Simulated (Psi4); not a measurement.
# C2H9NSi (SMILES CN(C)[SiH3]) at FNO-CCSD(T)/6-31G(d) (spherical functions, occ tolerance 0.0001, sweep point 3)

Aim: the energy change on altering one bond length of C2H9NSi at FNO-CCSD(T)/6-31G* (spherical functions, occ tolerance 0.0001, sweep point 3), from 2 runs. 

The calculation is run with Psi4 1.11.

## 1. Starting point

C2H9NSi has 13 atoms, charge 0, and is taken as a singlet. SMILES: `CN(C)[SiH3]`. The shape is that of a PBE0-D4/def2-TZVP optimisation.

Bond lengths: C1–N2 1.442 Å, N2–C3 1.442 Å, N2–Si4 1.717 Å, C1–H5 1.101 Å, C1–H6 1.097 Å, C1–H7 1.092 Å, C3–H8 1.097 Å, C3–H9 1.101 Å, C3–H10 1.092 Å, Si4–H11 1.497 Å, Si4–H12 1.487 Å, Si4–H13 1.487 Å. Some angles: C1–N2–C3 113.7°, C1–N2–Si4 120.9°, C3–N2–Si4 120.9°, N2–C1–H5 112.8°, N2–C1–H6 110.4°, N2–C1–H7 110.5°, N2–C3–H8 110.4°, N2–C3–H9 112.8°, N2–C3–H10 110.5°, N2–Si4–H11 115.3°.

## 2. A single-point energy at FNO-CCSD(T)/6-31G(d) (spherical functions, occ tolerance 0.0001, sweep point 3)

input.in

```
memory 1600 MB

molecule mol {
  0 1
  C     -0.853400     1.051500    -0.567400
  N     -0.064300     0.101400     0.176900
  C      1.257300     0.576800     0.503700
  Si    -0.404400    -1.580400     0.101900
  H     -0.416100     1.292500    -1.548500
  H     -0.947500     1.991500    -0.009400
  H     -1.860700     0.663700    -0.735400
  H      1.197400     1.509100     1.079000
  H      1.870100     0.778300    -0.388400
  H      1.787100    -0.156700     1.115700
  H      0.068700    -2.275300    -1.137100
  H     -1.879700    -1.752300     0.167000
  H      0.265600    -2.234700     1.256700
  symmetry c1
}

set globals {
  reference rhf
  puream true
  scf_type pk
  num_frozen_docc 8
  occ_tolerance 0.0001
}

energy_value = energy('fno-ccsd(t)/6-31G*')
print_variables()
```

Started as:

```sh
$ psi4 -n 1 input.in input.out
```

input.out:

```text
[...]
  Running in c1 symmetry.
[...]
  Nuclear repulsion =  180.635291661471058
[...]
  Multiplicity = 1
[...]
  Nalpha       = 21
  Nbeta        = 21
[...]
    Number of basis functions: 78
[...]
   @RHF iter   1:  -424.23692511572841   -6.32562e-01   4.79796e-03 ADIIS/DIIS
[...]
   @RHF iter  11:  -424.33241784970608   -1.47793e-12   2.85336e-09 DIIS
[...]
    Orbital Energies [Eh]
    ---------------------
    Doubly Occupied:
       1A    -68.762365     2A    -15.537698     3A    -11.248041
       4A    -11.248021     5A     -6.122780     6A     -4.228681
       7A     -4.228550     8A     -4.227951     9A     -1.201866
      10A     -0.957203    11A     -0.859083    12A     -0.714868
      13A     -0.625958    14A     -0.612574    15A     -0.609848
      16A     -0.543060    17A     -0.518296    18A     -0.492878
      19A     -0.473515    20A     -0.471719    21A     -0.350136
[...]
  @RHF Final Energy:  -424.33241784970608
   => Energetics <=
    Nuclear Repulsion Energy =            180.6352916614710580
    One-Electron Energy =                -941.8652383576517195
    Two-Electron Energy =                 336.8975288464745290
    Total Energy =                       -424.3324178497060757
[...]
 Multipole Moments:
 ------------------------------------------------------------------------------------
     Multipole            Electronic (a.u.)      Nuclear  (a.u.)        Total (a.u.)
 ------------------------------------------------------------------------------------
 L = 1.  Multiply by 2.5417464519 to convert [e a0] to [Debye]
 Dipole X            :         -0.7586926            0.8914319            0.1327394
 Dipole Y            :         -2.1021941            2.4339578            0.3317636
 Dipole Z            :          0.5628467           -0.6775964           -0.1147498
 Magnitude           :                                                    0.3753057
[...]
      * MP2 total energy:                   -424.833854681781
[...]
      * MP2 total energy:                   -424.833854681781
[...]
      * MP3 total energy:                   -424.874617047188
[...]
      * CCSD total energy:                  -424.887440004615
[...]
      * CCSD(T) total energy                -424.902070933477
[...]
```

Run time: 18 s. Hardware: 1 thread of AMD EPYC 7B13 (Zen 3), shared host; peak memory 0.44 GiB.

## 3. The distorted shape at the same level

c2h9nsi.inp

```
memory 1600 mb

molecule {
  0 1
  C     -0.581314     2.396972    -0.507399
  N      0.207786     1.446872     0.236901
  C      1.529386     1.922272     0.563701
  Si    -0.404400    -1.580400     0.101900
  H     -0.144014     2.637972    -1.488499
  H     -0.675414     3.336972     0.050601
  H     -1.588614     2.009172    -0.675399
  H      1.469486     2.854572     1.139001
  H      2.142186     2.123772    -0.328399
  H      2.059186     1.188772     1.175701
  H      0.068700    -2.275300    -1.137100
  H     -1.879700    -1.752300     0.167000
  H      0.265600    -2.234700     1.256700
  symmetry c1
}

set reference rhf
set puream true
set scf_type pk
set num_frozen_docc 8
set occ_tolerance 0.0001

energy("fno-ccsd(t)/6-31G*")
```

Started as:

```sh
$ psi4 c2h9nsi.inp c2h9nsi.out -n 1
```

c2h9nsi.out:

```text
[...]
  Running in c1 symmetry.
[...]
  Nuclear repulsion =  149.845318119559550
[...]
  Multiplicity = 1
[...]
  Nalpha       = 21
  Nbeta        = 21
[...]
    Number of basis functions: 78
[...]
   @RHF iter   1:  -423.94762454060424   -1.12909e+00   6.44723e-03 ADIIS/DIIS
[...]
   @RHF iter  14:  -424.13441780744637   -5.51381e-12   7.33518e-09 DIIS
[...]
    Orbital Energies [Eh]
    ---------------------
    Doubly Occupied:
       1A    -68.829245     2A    -15.543762     3A    -11.225709
       4A    -11.225685     5A     -6.185368     6A     -4.290563
       7A     -4.289888     8A     -4.289815     9A     -1.144969
      10A     -0.930007    11A     -0.790804    12A     -0.729439
      13A     -0.593904    14A     -0.588542    15A     -0.570413
      16A     -0.521170    17A     -0.513862    18A     -0.504407
      19A     -0.494042    20A     -0.369877    21A     -0.265373
[...]
  @RHF Final Energy:  -424.13441780744637
   => Energetics <=
    Nuclear Repulsion Energy =            149.8453181195595505
    One-Electron Energy =                -880.1657887352937450
    Two-Electron Energy =                 306.1860528082877977
    Total Energy =                       -424.1344178074463684
[...]
 Multipole Moments:
 ------------------------------------------------------------------------------------
     Multipole            Electronic (a.u.)      Nuclear  (a.u.)        Total (a.u.)
 ------------------------------------------------------------------------------------
 L = 1.  Multiply by 2.5417464519 to convert [e a0] to [Debye]
 Dipole X            :         -1.1853389            1.0706507           -0.1146882
 Dipole Y            :         -4.0026271            3.3201990           -0.6824281
 Dipole Z            :          0.5616032           -0.6380747           -0.0764716
 Magnitude           :                                                    0.6962108
[...]
      * MP2 total energy:                   -424.669770216848
[...]
      * MP2 total energy:                   -424.669770216848
[...]
      * MP3 total energy:                   -424.708165427698
[...]
      * CCSD total energy:                  -424.731955249821
[...]
      * CCSD(T) total energy                -424.766861942585
[...]
```

Run time: 20 s. Hardware: 1 thread of AMD EPYC 7B13 (Zen 3), shared host; peak memory 0.44 GiB.

## 4. Results

At FNO-CCSD(T)/6-31G* (spherical functions, occ tolerance 0.0001, sweep point 3), 8 core orbitals frozen:

```
                                                          quantity          value
                                         first shape: total energy  -424.90207 Eh
                  first shape: HOMO energy (Hartree–Fock orbitals)       -9.53 eV
                  first shape: LUMO energy (Hartree–Fock orbitals)        4.29 eV
                first shape: HOMO–LUMO gap (Hartree–Fock orbitals)       13.81 eV
          first shape: correlation energy (8 core orbitals frozen)     -569.7 mEh
                                       first shape: (T) correction     -14.63 mEh
                                        first shape: T1 diagnostic          0.011
                                     distorted shape: total energy  -424.76686 Eh
              distorted shape: HOMO energy (Hartree–Fock orbitals)       -7.22 eV
              distorted shape: LUMO energy (Hartree–Fock orbitals)       -0.06 eV
            distorted shape: HOMO–LUMO gap (Hartree–Fock orbitals)        7.17 eV
      distorted shape: correlation energy (8 core orbitals frozen)     -632.4 mEh
                                   distorted shape: (T) correction     -34.91 mEh
                                    distorted shape: T1 diagnostic          0.054
energy change with the N2–Si4 bond stretched from 1.717 to 3.092 Å       3.679 eV
```

What this shows: One bond (distorted shape) is far stretched, which a spin-restricted single reference describes badly; perturbation theory on it can break down and give far too much correlation. With the N2–Si4 bond stretched from 1.717 to 3.092 Å the energy rises by 3.68 eV (355 kJ/mol). The first shape isn't relaxed at this level, so the change isn't measured from a minimum. A restricted reference can't describe the breaking bond well at this length. The triples (first shape) make up 2.6 % of the correlation energy. The T1 diagnostic (distorted shape) of 0.054 is above the customary mark for such species, so a single reference may not serve. The triples (distorted shape) make up 5.5 % of the correlation energy.
